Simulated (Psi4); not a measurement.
# InF3 (SMILES [F][In]([F])[F]) at MP2/def2-SVPD (core potential)

What is the energy change on altering one bond length of InF3 at MP2/def2-SVPD (core potential)? 

The calculation is run with Psi4 1.11.

## (1) The molecule

InF3 has 4 atoms, charge 0, and is taken as a singlet. As SMILES, `[F][In]([F])[F]`. The shape is that of a PBE0-D4/def2-TZVP optimisation.

Bond lengths: F1–In2 1.918 Å, In2–F3 1.918 Å, In2–F4 1.918 Å. Angles: F1–In2–F3 120.0°, F1–In2–F4 120.0°, F3–In2–F4 120.0°.

## (2) Energy and gradient at MP2/def2-SVPD (core potential)

The input, input.json:

```json
{
 "schema_name": "qcschema_input",
 "schema_version": 1,
 "molecule": {
  "schema_name": "qcschema_molecule",
  "schema_version": 2,
  "symbols": ["F", "In", "F", "F"],
  "geometry": [-2.4674154, -0.70959216, 2.53185506, 0.02626719, -0.02853486, -0.0096376, 3.34122476, -1.46850617, 0.27155364, -0.7955747, 2.09268271, -2.83213254],
  "molecular_charge": 0,
  "molecular_multiplicity": 1,
  "fix_com": true,
  "fix_orientation": true
 },
 "driver": "gradient",
 "model": {
  "method": "mp2",
  "basis": "def2-SVPD"
 },
 "keywords": {
  "scf_type": "pk",
  "mp2_type": "conv"
 }
}
```

Started as:

```bash
psi4 --qcschema input.json -n 1 --memory 1600MB
```

stdout:

```text
[...]
    !!!  WARNING: ECP capability is in beta. Please check occupations closely.  !!!
[...]
  Running in c1 symmetry.
[...]
  Nuclear repulsion =  195.109742953161657
[...]
  Multiplicity = 1
[...]
  Nalpha       = 24
  Nbeta        = 24
[...]
    Number of basis functions: 101
[...]
   @RHF iter   1:  -487.18580628331972   -1.98287e+00   7.15745e-03 ADIIS/DIIS
[...]
   @RHF iter  13:  -487.37324018022650    5.68434e-14   9.74936e-11 DIIS
[...]
    Orbital Energies [Eh]
    ---------------------
    Doubly Occupied:
       1A    -26.270865     2A    -26.270839     3A    -26.270792
       4A     -5.479308     5A     -3.745388     6A     -3.735302
       7A     -3.735280     8A     -1.518428     9A     -1.514073
      10A     -1.514058    11A     -1.129131    12A     -1.129111
      13A     -1.127931    14A     -1.117878    15A     -1.117872
      16A     -0.687379    17A     -0.644946    18A     -0.644932
      19A     -0.635755    20A     -0.622735    21A     -0.620287
      22A     -0.620252    23A     -0.603043    24A     -0.603011
[...]
  @RHF Final Energy:  -487.37324018022650
   => Energetics <=
    Nuclear Repulsion Energy =            195.1097429531616569
    One-Electron Energy =               -1142.2487753499062819
    Two-Electron Energy =                 459.7657922165180935
    Total Energy =                       -487.3732401802265031
[...]
 Multipole Moments:
 ------------------------------------------------------------------------------------
     Multipole            Electronic (a.u.)      Nuclear  (a.u.)        Total (a.u.)
 ------------------------------------------------------------------------------------
 L = 1.  Multiply by 2.5417464519 to convert [e a0] to [Debye]
 Dipole X            :         -1.2553494            1.2557229            0.0003736
 Dipole Y            :          1.3680067           -1.3679726            0.0000340
 Dipole Z            :          0.4605383           -0.4609042           -0.0003658
 Magnitude           :                                                    0.0005240
[...]
	SCS-MP2 Total Energy (a.u.)        :  -488.05863484417142
	SOS-MP2 Total Energy (a.u.)        :  -487.99045589433939
	SCSN-MP2 Total Energy (a.u.)       :  -487.73322503533973
[...]
	SOS-PI-MP2 Total Energy (a.u.)     :  -488.09332518002486
[...]
	MP2 Total Energy (a.u.)            :  -488.09212345815007
[...]
```

The result, in JSON:

```text
{
 "driver": "gradient",
 "model": {
  "method": "mp2",
  "basis": "def2-SVPD"
 },
 "success": true,
 "return_result": [0.012137064255878016, 0.0033479949067136694, -0.012421011275369764, 0.00010644678274644714, -1.4788998824948052e-05, -4.100491593658773e-05, -0.01636659685491182, 0.007198361978434598, -0.0015265172031242447, 0.0041230858205594245, -0.010531567875887049, 0.013988533390357105],
 "properties": {
  "calcinfo_nbasis": 101,
  "calcinfo_nmo": 101,
  "calcinfo_nalpha": 24,
  "calcinfo_nbeta": 24,
  "calcinfo_natom": 4,
  "nuclear_repulsion_energy": 195.10974295316166,
  "return_energy": -488.09212345815007,
  "return_gradient": [0.012137064255878016, 0.0033479949067136694, -0.012421011275369764, 0.00010644678274644714, -1.4788998824948052e-05, -4.100491593658773e-05, -0.01636659685491182, 0.007198361978434598, -0.0015265172031242447, 0.0041230858205594245, -0.010531567875887049, 0.013988533390357105],
  "scf_one_electron_energy": -1142.2487753499063,
  "scf_two_electron_energy": 459.7657922165181,
  "scf_dipole_moment": [0.0003735544517438072, 3.402812719066617e-05, -0.00036584867256106435],
  "scf_total_energy": -487.3732401802265,
  "scf_iterations": 13,
  "mp2_same_spin_correlation_energy": -0.2045368494961591,
  "mp2_opposite_spin_correlation_energy": -0.5143464284273848,
  "mp2_singles_energy": 0.0,
  "mp2_doubles_energy": -0.7188832779235438,
  "mp2_correlation_energy": -0.7188832779235668,
  "mp2_total_energy": -488.09212345815007
 }
}
```

Wall time 16 s (1 thread of Intel Xeon 6975P-C (Granite Rapids), shared host); peak memory 1 GiB.

## (3) The distorted shape at the same level

The input, job.in:

```
memory 1.6 GB

molecule m {
  0 1
  F     -3.13040691    -0.42159790     2.47561681
  In    -0.63672432     0.25945940    -0.06587585
  F      3.34122476    -1.46850617     0.27155364
  F     -1.45856621     2.38067697    -2.88837079
  units au
  no_reorient
  no_com
}

set {
  basis def2-SVPD
  reference rhf
  scf_type pk
  mp2_type conv
}

e_tot, wfn = gradient("mp2", return_wfn=True)
print_variables()
```

Started as:

```bash
psi4 -i job.in -o job.out -n 1
```

job.out:

```text
[...]
    !!!  WARNING: ECP capability is in beta. Please check occupations closely.  !!!
[...]
  Running in c1 symmetry.
[...]
  Nuclear repulsion =  184.042693563186958
[...]
  Multiplicity = 1
[...]
  Nalpha       = 24
  Nbeta        = 24
[...]
    Number of basis functions: 101
[...]
   @RHF iter   1:  -487.12968911629918   -2.05345e+00   7.26435e-03 ADIIS/DIIS
[...]
   @RHF iter  16:  -487.33394732961142   -6.25278e-13   3.64304e-11 DIIS
[...]
    Orbital Energies [Eh]
    ---------------------
    Doubly Occupied:
       1A    -26.291018     2A    -26.290987     3A    -26.228040
       4A     -5.512358     5A     -3.777978     6A     -3.767936
       7A     -3.767521     8A     -1.535469     9A     -1.532578
      10A     -1.436201    11A     -1.160024    12A     -1.159300
      13A     -1.158533    14A     -1.148332    15A     -1.146696
      16A     -0.691187    17A     -0.651111    18A     -0.649095
      19A     -0.646627    20A     -0.638580    21A     -0.628951
      22A     -0.567138    23A     -0.566759    24A     -0.557608
[...]
  @RHF Final Energy:  -487.33394732961142
   => Energetics <=
    Nuclear Repulsion Energy =            184.0426935631869583
    One-Electron Energy =               -1119.7332252258047447
    Two-Electron Energy =                 448.3565843330063672
    Total Energy =                       -487.3339473296114193
[...]
 Multipole Moments:
 ------------------------------------------------------------------------------------
     Multipole            Electronic (a.u.)      Nuclear  (a.u.)        Total (a.u.)
 ------------------------------------------------------------------------------------
 L = 1.  Multiply by 2.5417464519 to convert [e a0] to [Debye]
 Dipole X            :         23.9397297          -24.6009460           -0.6612163
 Dipole Y            :         -9.5765415            9.8638035            0.2872620
 Dipole Z            :          2.5979585           -2.6541959           -0.0562374
 Magnitude           :                                                    0.7231107
[...]
	SCS-MP2 Total Energy (a.u.)        :  -488.02942561265604
	SOS-MP2 Total Energy (a.u.)        :  -487.96048286374196
	SCSN-MP2 Total Energy (a.u.)       :  -487.69796504387796
[...]
	SOS-PI-MP2 Total Energy (a.u.)     :  -488.06490545276370
[...]
	MP2 Total Energy (a.u.)            :  -488.06288852146253
[...]
```

Run time: 16 s. Hardware: 1 thread of Intel Xeon 6975P-C (Granite Rapids), shared host; peak memory 1 GiB.

## (4) Outcome

At MP2/def2-SVPD (core potential):

| quantity | value |
| --- | --- |
| first shape: total energy | -488.09212 Eh |
| first shape: HOMO energy (Hartree–Fock orbitals) | -16.41 eV |
| first shape: LUMO energy (Hartree–Fock orbitals) | -0.35 eV |
| first shape: HOMO–LUMO gap (Hartree–Fock orbitals) | 16.05 eV |
| first shape: correlation energy | -718.9 mEh |
| first shape: largest force on an atom | 0.925 eV/Å |
| distorted shape: total energy | -488.06289 Eh |
| distorted shape: HOMO energy (Hartree–Fock orbitals) | -15.17 eV |
| distorted shape: LUMO energy (Hartree–Fock orbitals) | -1.25 eV |
| distorted shape: HOMO–LUMO gap (Hartree–Fock orbitals) | 13.93 eV |
| distorted shape: correlation energy | -728.9 mEh |
| distorted shape: largest force on an atom | 4.111 eV/Å |
| energy change with the In2–F3 bond stretched from 1.918 to 2.302 Å | 0.796 eV |

What this shows: With the In2–F3 bond stretched from 1.918 to 2.302 Å the energy rises by 0.80 eV (18.3 kcal/mol). The first shape isn't relaxed at this level, so the change isn't measured from a minimum. The largest force (first shape) is 0.93 eV/Å: the shape isn't a stationary point for this species at this level.
